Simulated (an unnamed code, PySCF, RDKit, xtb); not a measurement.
**Solving Si2NH5Br+, step by step**

Only the formula Si2NH5Br+ is given (charge +1). Aim: find the structure of lowest free energy at 298.15 K, then its properties.

Plan: many cheap relaxations first (GFN2-xTB), then density-functional screening, relaxation at PBE0-D3(BJ)/def2-SVP, vibrations and a final energy. The numbers are computed, not measured.

7 further runs of the same task are left out: 7 set aside as unsound or not needed.

## Step 1: Candidates

All bonding patterns within simple valence rules are listed by program: one Lewis structure each, at most two rings and one unusual centre or charged pair. O–O, O–halogen and N–halogen bonds and N–N–N chains are not drawn. That gives 22 candidates.

c014 [SiH3][NH2+][Si]Br (triplet); c046 [NH3+][Si][SiH2]Br (triplet); c108 [NH3+]/[SiH]=[SiH]/Br; c119 [SiH2]=[NH+][SiH2]Br; c132 [NH3+][Si](=[SiH2])Br; c240 N[Si@H]([SiH2+])Br; c268 [NH3+]/[SiH]=[SiH]\Br; c314 [NH3+][Si][SiH2]Br; c339 [NH3+][SiH2][Si]Br; c348 [NH2+]=[Si]([SiH3])Br; c350 [SiH3][NH2+][Si]Br; c411 [NH3+][Si@H]([SiH])Br (triplet); c504 [NH3+][Si@H]([SiH])Br; c545 [SiH3]/[NH+]=[SiH]/Br; c653 [SiH2+][NH2+][SiH-]Br; c657 [SiH][NH2+][SiH2]Br (triplet); c761 [NH3+][SiH2][Si]Br (triplet); c808 [SiH][NH2+][SiH2]Br; c888 Br[Si@@H]1[NH2+][SiH2]1; c922 [SiH3]/[NH+]=[SiH]\Br; c941 N[SiH2][SiH+]Br; c993 [NH2+]=[SiH][SiH2]Br.

Candidates are built by distance geometry, with a force field where one applies, in up to four conformers (letters a to d). 7 starts with atoms placed at random are added, to find patterns that the rules miss.

**Question.** With final energies at CCSD(T)/def2-SVP + MP2/def2-TZVPP - MP2/def2-SVP, which structure will this search put lowest in free energy, and by what margin?

| quantity | value |
| --- | --- |
| lowest structure found | [SiH3]/[NH+]=[SiH]/Br, singlet, Cs |
| next finalist | [SiH2]=[NH+][SiH2]Br, singlet, 2.7 kcal/mol higher in G |
| share at equilibrium, among the finalists | 98.6 % |
| harmonic wavenumbers, lowest and highest (PBE0-D3(BJ)/def2-SVP) | 90 and 3548 cm⁻¹ |
| rotational constants, same geometry | 0.6494, 0.02651, 0.02571 cm⁻¹ |
| HOMO energy (PBE0/def2-TZVPD) | -13.51 eV |
| LUMO energy (PBE0/def2-TZVPD) | -7.33 eV |
| HOMO–LUMO gap (PBE0/def2-TZVPD) | 6.18 eV |
| lowest excitation (TD-PBE0/def2-SVPD) | 5.34 eV (f = 0.165) |
| lowest triplet excitation, same level, Tamm-Dancoff | 4.25 eV |
| vertical ionisation energy | 15.40 eV |
| vertical recombination energy (electron added) | 5.57 eV |
| vertical triplet less singlet | +4.42 eV |

The search ends on `[SiH3]/[NH+]=[SiH]/Br`. The margin, 2.7 kcal/mol, is modest. r2SCAN-D4/def2-SVP, HF/def2-SVP and MP2/def2-SVP already put its bonding pattern lowest among the structures in one piece; GFN2-xTB favours the singlet [SiH2]=[NH+][SiH2]Br; HF/STO-3G favours the singlet [SiH3][NH2+][Si]Br (c653c, not a finalist); PBE0-D3(BJ)/def2-SVP favours the singlet [NH2+]=[Si]([SiH3])Br. One minimum inside the window was never screened. The search is not exhaustive (a finite list of starts, one conformer a finalist), so a lower isomer can't be ruled out. Patterns outside the rules of the enumeration were met only by chance.

One program was a development build of the unnamed code.
